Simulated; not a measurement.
# A P vacancy in chalcopyrite CdSiP2, 63 atoms, charge +3

Wanted: path and barrier of the jump (PBEsol and HSE06).

Program: an electronic-structure code, PAW, plane waves. These are calculated values, not measurements.

## 1. Starting point

63 atoms (16 Cd, 16 Si, 31 P); a = 11.289 Å, b = 11.289 Å, c = 10.501 Å, α = 90.00°, β = 90.00°, γ = 90.00°. All atoms were shaken off their sites by about 0.02 Å along each axis. Defect site 1: (0.604, 0.625, 0.625).

Plan of the steps: (2) PBEsol relaxation at the single k point (¼, ¼, ¼), on 1 × NVIDIA GB300 Max-Q with 8 threads of Arm Neoverse-V2; (3) HSE06 single point at the single k point (¼, ¼, ¼), on 1 × NVIDIA GB300 Max-Q with 8 threads of Arm Neoverse-V2; (4) PBEsol band at the single k point (¼, ¼, ¼), on 1 × NVIDIA GB300 Max-Q with 8 threads of Arm Neoverse-V2; (5) HSE06 single point at the single k point (¼, ¼, ¼), on 1 × NVIDIA GB300 Max-Q with 8 threads of Arm Neoverse-V2.

## 2. Relaxation of the positions (PBEsol)

File in.yaml:

```yaml
crystal:
  lattice:
    - [11.289455, -0.000062, -0.000028]
    - [-0.000062, 11.289455, -0.000028]
    - [-0.000025, -0.000025, 10.500629]
  atoms:
    - { symbol: Cd, position: [0.001132, 0.002364, 0.998161] }
    - { symbol: Cd, position: [0.001313, 0.501243, 0.999722] }
    - { symbol: Cd, position: [0.501055, 0.998861, 0.996158] }
    - { symbol: Cd, position: [0.500317, 0.498859, 0.000182] }
    - { symbol: Cd, position: [0.997328, 0.248826, 0.250840] }
    - { symbol: Cd, position: [0.998593, 0.750352, 0.251896] }
    - { symbol: Cd, position: [0.502712, 0.248451, 0.249234] }
    - { symbol: Cd, position: [0.500089, 0.750210, 0.251992] }
    - { symbol: Cd, position: [0.250126, 0.999955, 0.749857] }
    - { symbol: Cd, position: [0.251740, 0.497803, 0.748908] }
    - { symbol: Cd, position: [0.749843, 0.997373, 0.748157] }
    - { symbol: Cd, position: [0.749851, 0.498867, 0.752349] }
    - { symbol: Cd, position: [0.250369, 0.252692, 0.500282] }
    - { symbol: Cd, position: [0.247636, 0.749433, 0.499312] }
    - { symbol: Cd, position: [0.748122, 0.251985, 0.502895] }
    - { symbol: Cd, position: [0.747876, 0.746490, 0.495290] }
    - { symbol: Si, position: [0.999881, 0.001227, 0.500730] }
    - { symbol: Si, position: [0.999747, 0.497636, 0.503164] }
    - { symbol: Si, position: [0.499574, 0.002554, 0.496349] }
    - { symbol: Si, position: [0.499749, 0.498726, 0.499877] }
    - { symbol: Si, position: [0.248851, 0.999566, 0.248130] }
    - { symbol: Si, position: [0.253616, 0.502482, 0.248162] }
    - { symbol: Si, position: [0.749212, 0.999496, 0.248812] }
    - { symbol: Si, position: [0.748913, 0.503899, 0.252294] }
    - { symbol: Si, position: [0.248367, 0.250119, 0.002900] }
    - { symbol: Si, position: [0.246544, 0.750885, 0.999433] }
    - { symbol: Si, position: [0.751614, 0.249856, 0.000027] }
    - { symbol: Si, position: [0.751223, 0.753925, 0.001402] }
    - { symbol: Si, position: [0.997512, 0.245685, 0.750775] }
    - { symbol: Si, position: [0.999301, 0.750825, 0.748298] }
    - { symbol: Si, position: [0.500651, 0.248105, 0.749984] }
    - { symbol: Si, position: [0.499501, 0.752207, 0.747907] }
    - { symbol: P, position: [0.142964, 0.128364, 0.125585] }
    - { symbol: P, position: [0.148305, 0.624044, 0.128524] }
    - { symbol: P, position: [0.644780, 0.124944, 0.124658] }
    - { symbol: P, position: [0.642790, 0.623735, 0.123299] }
    - { symbol: P, position: [0.105084, 0.126027, 0.627396] }
    - { symbol: P, position: [0.105104, 0.624122, 0.625732] }
    - { symbol: P, position: [0.605445, 0.126049, 0.625556] }
    - { symbol: P, position: [0.351333, 0.372832, 0.124879] }
    - { symbol: P, position: [0.353893, 0.877005, 0.125250] }
    - { symbol: P, position: [0.857835, 0.375779, 0.127169] }
    - { symbol: P, position: [0.853755, 0.874898, 0.123321] }
    - { symbol: P, position: [0.372474, 0.102781, 0.369723] }
    - { symbol: P, position: [0.374759, 0.605895, 0.370616] }
    - { symbol: P, position: [0.874967, 0.102688, 0.374287] }
    - { symbol: P, position: [0.878227, 0.604600, 0.375184] }
    - { symbol: P, position: [0.127621, 0.397280, 0.375221] }
    - { symbol: P, position: [0.122074, 0.895190, 0.373641] }
    - { symbol: P, position: [0.621387, 0.398878, 0.375363] }
    - { symbol: P, position: [0.624080, 0.894722, 0.376269] }
    - { symbol: P, position: [0.123998, 0.352065, 0.878367] }
    - { symbol: P, position: [0.124397, 0.854465, 0.872191] }
    - { symbol: P, position: [0.626124, 0.354627, 0.875524] }
    - { symbol: P, position: [0.623417, 0.850739, 0.878275] }
    - { symbol: P, position: [0.395051, 0.376092, 0.624975] }
    - { symbol: P, position: [0.395518, 0.874511, 0.622987] }
    - { symbol: P, position: [0.898211, 0.377505, 0.623602] }
    - { symbol: P, position: [0.892852, 0.874675, 0.625502] }
    - { symbol: P, position: [0.376685, 0.141949, 0.876664] }
    - { symbol: P, position: [0.375162, 0.643869, 0.871380] }
    - { symbol: P, position: [0.872235, 0.146306, 0.876163] }
    - { symbol: P, position: [0.874684, 0.646629, 0.871448] }
  symmetry: { detect: false }
kpoints:
  mp_grid: { grid: [1, 1, 1], shift: [0.25, 0.25, 0.25] }
hamiltonian:
  xc: pbesol
total_charge: 3
scf:
  occupations: { method: fermi_dirac, width: 0.01 }
relax:
  f_tol: 0.03
  max_steps: 80
  escape_saddle: false
  adjacent_minimum: "off"
output:
  forces: true
  eigenvalues: true
  populations: true
  charged_corrections: { epsilon: 10 }
```

The run is started by

```sh
$ dft run in.yaml --threads 8 --pin off --max-ram 118750MiB --runs-dir r --events-out ev --progress --plain --backend cuda --devices 0,
```

The log of this run was not kept. Its report gave:

```csv
item,value
plane waves,26127
k points,1
bands,331
electrons,536
SCF iterations of the last step,7
free energy (eV),-163864.3686
E at zero smearing (eV),-163864.3686
Fermi energy (eV),7.832
largest force (eV/Å),0.033 on atom 40
monopole term (eV),1.665
```

Run time: 10 s. Hardware: 1 × NVIDIA GB300 Max-Q with 8 threads of Arm Neoverse-V2, shared host; peak host memory 2.1 GiB.

Step by step:

```
accepted step  energy change (eV)  largest force component (eV/Å)  SCF cycles
            1               0.000                           0.990           7
            2              -0.646                           0.673           6
            3              -1.059                           0.589           7
            4              -1.324                           0.394           5
            5              -1.436                           0.209           5
            6              -1.452                           0.076           8
            7              -1.456                           0.027           7
```

Largest shifts, less the median shift:

| atom | shift (Å) | dx | dy | dz |
| --- | --- | --- | --- | --- |
| Si20 | 0.657 | -0.267 | -0.434 | -0.415 |
| Si32 | 0.579 | -0.215 | 0.381 | 0.380 |
| Cd16 | 0.434 | 0.305 | 0.273 | -0.142 |
| Cd12 | 0.384 | 0.280 | -0.196 | 0.174 |
| P50 | 0.199 | 0.188 | -0.060 | 0.028 |
| P55 | 0.163 | 0.097 | 0.131 | 0.011 |
| Cd15 | 0.157 | 0.075 | -0.138 | -0.002 |
| Cd11 | 0.148 | 0.054 | 0.130 | 0.048 |

Neighbours of the vacant site, before and after:

| atom | before (Å) | after (Å) | own shift (Å) |
| --- | --- | --- | --- |
| Si32 | 2.261 | 2.834 | 0.580 |
| Si20 | 2.266 | 2.923 | 0.661 |
| Cd12 | 2.557 | 2.934 | 0.379 |
| Cd16 | 2.527 | 2.948 | 0.430 |
| P57 | 3.668 | 3.600 | 0.092 |
| P56 | 3.666 | 3.649 | 0.035 |
| P50 | 3.664 | 3.703 | 0.194 |
| P61 | 3.660 | 3.742 | 0.106 |

Top filled level 7.282 eV, lowest empty level 8.383 eV: 1.10 eV apart at the single k point (¼, ¼, ¼).

## 3. HSE06 single point

File in.yaml:

```yaml
crystal:
  lattice:
    - [11.289455, -0.000062, -0.000028]
    - [-0.000062, 11.289455, -0.000028]
    - [-0.000025, -0.000025, 10.500629]
  atoms:
    - { symbol: Cd, position: [0.000017, 0.000956, 0.002911] }
    - { symbol: Cd, position: [0.997591, 0.501810, 0.994982] }
    - { symbol: Cd, position: [0.496146, 0.006002, 0.006706] }
    - { symbol: Cd, position: [0.497225, 0.499757, 0.002233] }
    - { symbol: Cd, position: [0.999555, 0.249099, 0.247602] }
    - { symbol: Cd, position: [0.998260, 0.749297, 0.255348] }
    - { symbol: Cd, position: [0.499548, 0.249155, 0.252580] }
    - { symbol: Cd, position: [0.498518, 0.749402, 0.250127] }
    - { symbol: Cd, position: [0.249467, 0.995541, 0.749405] }
    - { symbol: Cd, position: [0.247115, 0.505092, 0.750463] }
    - { symbol: Cd, position: [0.754150, 0.008842, 0.752534] }
    - { symbol: Cd, position: [0.774209, 0.481492, 0.768765] }
    - { symbol: Cd, position: [0.246436, 0.251867, 0.500509] }
    - { symbol: Cd, position: [0.245540, 0.744176, 0.499555] }
    - { symbol: Cd, position: [0.754319, 0.239766, 0.502572] }
    - { symbol: Cd, position: [0.774437, 0.770680, 0.481620] }
    - { symbol: Si, position: [0.003576, 0.001383, 0.499015] }
    - { symbol: Si, position: [0.000832, 0.498040, 0.497901] }
    - { symbol: Si, position: [0.500172, 0.001592, 0.500077] }
    - { symbol: Si, position: [0.475612, 0.460244, 0.460199] }
    - { symbol: Si, position: [0.249993, 0.001355, 0.250405] }
    - { symbol: Si, position: [0.244038, 0.497523, 0.242390] }
    - { symbol: Si, position: [0.749666, 0.999653, 0.249495] }
    - { symbol: Si, position: [0.750207, 0.502092, 0.242179] }
    - { symbol: Si, position: [0.250304, 0.248343, 0.997463] }
    - { symbol: Si, position: [0.245367, 0.751919, 0.004811] }
    - { symbol: Si, position: [0.748900, 0.252986, 0.997928] }
    - { symbol: Si, position: [0.749723, 0.750098, 0.005099] }
    - { symbol: Si, position: [0.004465, 0.248802, 0.750506] }
    - { symbol: Si, position: [0.001159, 0.752201, 0.749796] }
    - { symbol: Si, position: [0.500193, 0.247373, 0.747072] }
    - { symbol: Si, position: [0.480043, 0.785878, 0.783964] }
    - { symbol: P, position: [0.146713, 0.125136, 0.124614] }
    - { symbol: P, position: [0.139368, 0.625164, 0.123836] }
    - { symbol: P, position: [0.646701, 0.127340, 0.126021] }
    - { symbol: P, position: [0.642125, 0.625331, 0.123858] }
    - { symbol: P, position: [0.106999, 0.123353, 0.625230] }
    - { symbol: P, position: [0.099696, 0.623522, 0.624523] }
    - { symbol: P, position: [0.603811, 0.122731, 0.624940] }
    - { symbol: P, position: [0.352845, 0.372283, 0.123696] }
    - { symbol: P, position: [0.352937, 0.874367, 0.127050] }
    - { symbol: P, position: [0.854321, 0.375328, 0.122187] }
    - { symbol: P, position: [0.854325, 0.874266, 0.126403] }
    - { symbol: P, position: [0.373293, 0.104648, 0.377475] }
    - { symbol: P, position: [0.370266, 0.599567, 0.367245] }
    - { symbol: P, position: [0.877122, 0.101160, 0.371658] }
    - { symbol: P, position: [0.870010, 0.599900, 0.377379] }
    - { symbol: P, position: [0.123351, 0.394989, 0.371991] }
    - { symbol: P, position: [0.126698, 0.894980, 0.375356] }
    - { symbol: P, position: [0.637574, 0.393529, 0.377863] }
    - { symbol: P, position: [0.621911, 0.895026, 0.374279] }
    - { symbol: P, position: [0.126410, 0.355301, 0.874268] }
    - { symbol: P, position: [0.123521, 0.854429, 0.876642] }
    - { symbol: P, position: [0.619951, 0.355826, 0.872687] }
    - { symbol: P, position: [0.631529, 0.862276, 0.879175] }
    - { symbol: P, position: [0.395775, 0.377541, 0.627868] }
    - { symbol: P, position: [0.397208, 0.867882, 0.618228] }
    - { symbol: P, position: [0.900426, 0.367798, 0.619642] }
    - { symbol: P, position: [0.900089, 0.882864, 0.631436] }
    - { symbol: P, position: [0.374208, 0.144282, 0.871129] }
    - { symbol: P, position: [0.372781, 0.648984, 0.879404] }
    - { symbol: P, position: [0.877979, 0.149921, 0.878640] }
    - { symbol: P, position: [0.870841, 0.652082, 0.871294] }
  symmetry: { detect: false }
kpoints:
  mp_grid: { grid: [1, 1, 1], shift: [0.25, 0.25, 0.25] }
hamiltonian:
  xc: hse06
total_charge: 3
scf:
  occupations: { method: fermi_dirac, width: 0.01 }
output:
  forces: true
  eigenvalues: true
  populations: true
  charged_corrections: { epsilon: 10 }
  eigenstates: { kpoints: [[0.25, 0.25, 0.25]], e_range: [-6.0, 6.0], localisation: true }
```

The run is started by

```sh
$ dft run in.yaml --threads 8 --pin off --max-ram 118750MiB --runs-dir r --events-out ev --progress --plain --backend cuda --devices 0,
```

From the report of the run (the log itself wasn't saved):

```csv
item,value
plane waves,26127
k points,1
bands,331
electrons,536
SCF iterations,26
outer exchange loops,3
free energy (eV),-165788.6959
E at zero smearing (eV),-165788.6959
Fermi energy (eV),7.785
largest force (eV/Å),0.360 on atom 50
monopole term (eV),1.665
```

Run time: 32 s. Hardware: 1 × NVIDIA GB300 Max-Q with 8 threads of Arm Neoverse-V2, shared host; peak host memory 4.3 GiB.

Spacing of the frontier levels at the single k point (¼, ¼, ¼): 1.73 eV (6.921 to 8.649 eV).

Frontier states and how far they spread:

```
level (eV)  spin  filling  atoms sharing it  main element  its share  largest atom
     -0.32  both     2.00              41.1             P       0.71             –
     -0.28  both     2.00              37.9             P       0.72             –
     -0.22  both     2.00              36.2             P       0.72             –
     -0.13  both     2.00              38.1             P       0.73             –
     -0.09  both     2.00              31.1             P       0.73             –
      0.00  both     2.00              34.4             P       0.73             –
      1.73  both     0.00              13.7            Si       0.43   Si32 (0.21)
      2.03  both     0.00              10.2            Si       0.50   Si20 (0.26)
```


## 4. The band

Edit in.yaml of step 3 so:

```diff
@@ -73,3 +73,3 @@
 hamiltonian:
-  xc: hse06
+  xc: pbesol
 total_charge: 3
@@ -77,7 +77,70 @@
   occupations: { method: fermi_dirac, width: 0.01 }
-output:
-  forces: true
-  eigenvalues: true
-  populations: true
-  charged_corrections: { epsilon: 10 }
-  eigenstates: { kpoints: [[0.25, 0.25, 0.25]], e_range: [-6.0, 6.0], localisation: true }
+neb:
+  images: 5
+  f_tol: 0.06
+  max_iterations: 90
+  relax_end_points: true
+  final_atoms:
+    - { symbol: Cd, position: [0.000017, 0.000956, 0.002911] }
+    - { symbol: Cd, position: [0.997591, 0.501810, 0.994982] }
+    - { symbol: Cd, position: [0.496146, 0.006002, 0.006706] }
+    - { symbol: Cd, position: [0.497225, 0.499757, 0.002233] }
+    - { symbol: Cd, position: [0.999555, 0.249099, 0.247602] }
+    - { symbol: Cd, position: [0.998260, 0.749297, 0.255348] }
+    - { symbol: Cd, position: [0.499548, 0.249155, 0.252580] }
+    - { symbol: Cd, position: [0.498518, 0.749402, 0.250127] }
+    - { symbol: Cd, position: [0.249467, 0.995541, 0.749405] }
+    - { symbol: Cd, position: [0.247115, 0.505092, 0.750463] }
+    - { symbol: Cd, position: [0.754150, 0.008842, 0.752534] }
+    - { symbol: Cd, position: [0.774209, 0.481492, 0.768765] }
+    - { symbol: Cd, position: [0.246436, 0.251867, 0.500509] }
+    - { symbol: Cd, position: [0.245540, 0.744176, 0.499555] }
+    - { symbol: Cd, position: [0.754319, 0.239766, 0.502572] }
+    - { symbol: Cd, position: [0.774437, 0.770680, 0.481620] }
+    - { symbol: Si, position: [0.003576, 0.001383, 0.499015] }
+    - { symbol: Si, position: [0.000832, 0.498040, 0.497901] }
+    - { symbol: Si, position: [0.500172, 0.001592, 0.500077] }
+    - { symbol: Si, position: [0.475612, 0.460244, 0.460199] }
+    - { symbol: Si, position: [0.249993, 0.001355, 0.250405] }
+    - { symbol: Si, position: [0.244038, 0.497523, 0.242390] }
+    - { symbol: Si, position: [0.749666, 0.999653, 0.249495] }
+    - { symbol: Si, position: [0.750207, 0.502092, 0.242179] }
+    - { symbol: Si, position: [0.250304, 0.248343, 0.997463] }
+    - { symbol: Si, position: [0.245367, 0.751919, 0.004811] }
+    - { symbol: Si, position: [0.748900, 0.252986, 0.997928] }
+    - { symbol: Si, position: [0.749723, 0.750098, 0.005099] }
+    - { symbol: Si, position: [0.004465, 0.248802, 0.750506] }
+    - { symbol: Si, position: [0.001159, 0.752201, 0.749796] }
+    - { symbol: Si, position: [0.500193, 0.247373, 0.747072] }
+    - { symbol: Si, position: [0.480043, 0.785878, 0.783964] }
+    - { symbol: P, position: [0.146713, 0.125136, 0.124614] }
+    - { symbol: P, position: [0.139368, 0.625164, 0.123836] }
+    - { symbol: P, position: [0.646701, 0.127340, 0.126021] }
+    - { symbol: P, position: [0.642125, 0.625331, 0.123858] }
+    - { symbol: P, position: [0.106999, 0.123353, 0.625230] }
+    - { symbol: P, position: [0.099696, 0.623522, 0.624523] }
+    - { symbol: P, position: [0.603811, 0.122731, 0.624940] }
+    - { symbol: P, position: [0.352845, 0.372283, 0.123696] }
+    - { symbol: P, position: [0.352937, 0.874367, 0.127050] }
+    - { symbol: P, position: [0.854321, 0.375328, 0.122187] }
+    - { symbol: P, position: [0.854325, 0.874266, 0.126403] }
+    - { symbol: P, position: [0.373293, 0.104648, 0.377475] }
+    - { symbol: P, position: [0.370266, 0.599567, 0.367245] }
+    - { symbol: P, position: [0.877122, 0.101160, 0.371658] }
+    - { symbol: P, position: [0.870010, 0.599900, 0.377379] }
+    - { symbol: P, position: [0.123351, 0.394989, 0.371991] }
+    - { symbol: P, position: [0.126698, 0.894980, 0.375356] }
+    - { symbol: P, position: [0.637574, 0.393529, 0.377863] }
+    - { symbol: P, position: [0.621911, 0.895026, 0.374279] }
+    - { symbol: P, position: [0.126410, 0.355301, 0.874268] }
+    - { symbol: P, position: [0.123521, 0.854429, 0.876642] }
+    - { symbol: P, position: [0.619951, 0.355826, 0.872687] }
+    - { symbol: P, position: [0.631529, 0.862276, 0.879175] }
+    - { symbol: P, position: [0.395775, 0.377541, 0.627868] }
+    - { symbol: P, position: [0.397208, 0.867882, 0.618228] }
+    - { symbol: P, position: [0.900426, 0.367798, 0.619642] }
+    - { symbol: P, position: [0.900089, 0.882864, 0.631436] }
+    - { symbol: P, position: [0.374208, 0.144282, 0.871129] }
+    - { symbol: P, position: [0.603670, 0.625000, 0.625000] }
+    - { symbol: P, position: [0.877979, 0.149921, 0.878640] }
+    - { symbol: P, position: [0.870841, 0.652082, 0.871294] }
```

The run is started by

```sh
$ dft run in.yaml --threads 8 --pin off --max-ram 118750MiB --runs-dir r --events-out ev --progress --plain --backend cuda --devices 0,
```

The log of this run was not kept. Its report gave:

```
                           item             value
                    plane waves             26127
                       k points                 1
                          bands               331
                      electrons               536
SCF iterations of the last step                 7
               free energy (eV)      -163862.5043
        E at zero smearing (eV)      -163862.5043
              Fermi energy (eV)             7.816
           largest force (eV/Å)  0.034 on atom 20
```

Wall time 58 s (1 × NVIDIA GB300 Max-Q with 8 threads of Arm Neoverse-V2, shared host); peak host memory 2.9 GiB.

The converged band, image by image:

```csv
image,path (Å),energy (eV),P61: x,y,z (Å)
0,0.00,0.000,4.209,7.326,9.233
1,1.04,1.262,4.659,7.027,8.608
2,2.07,1.865,5.222,6.703,7.975
3,2.82,1.376,5.600,6.593,7.594
4,3.56,0.755,6.070,6.624,7.292
5,4.30,0.264,6.502,6.790,6.907
6,5.05,-0.023,6.891,6.945,6.525
```

At the highest image the nearest atoms to P61 are Si32 at 2.13 Å, Cd4 at 2.57 Å, Cd10 at 2.57 Å, Si20 at 3.20 Å, P56 at 3.21 Å.

The barrier read from these images is 1.86 eV, at the single k point (¼, ¼, ¼) in a cell of 63 atoms.

(Part 1 of 2 ends here.)
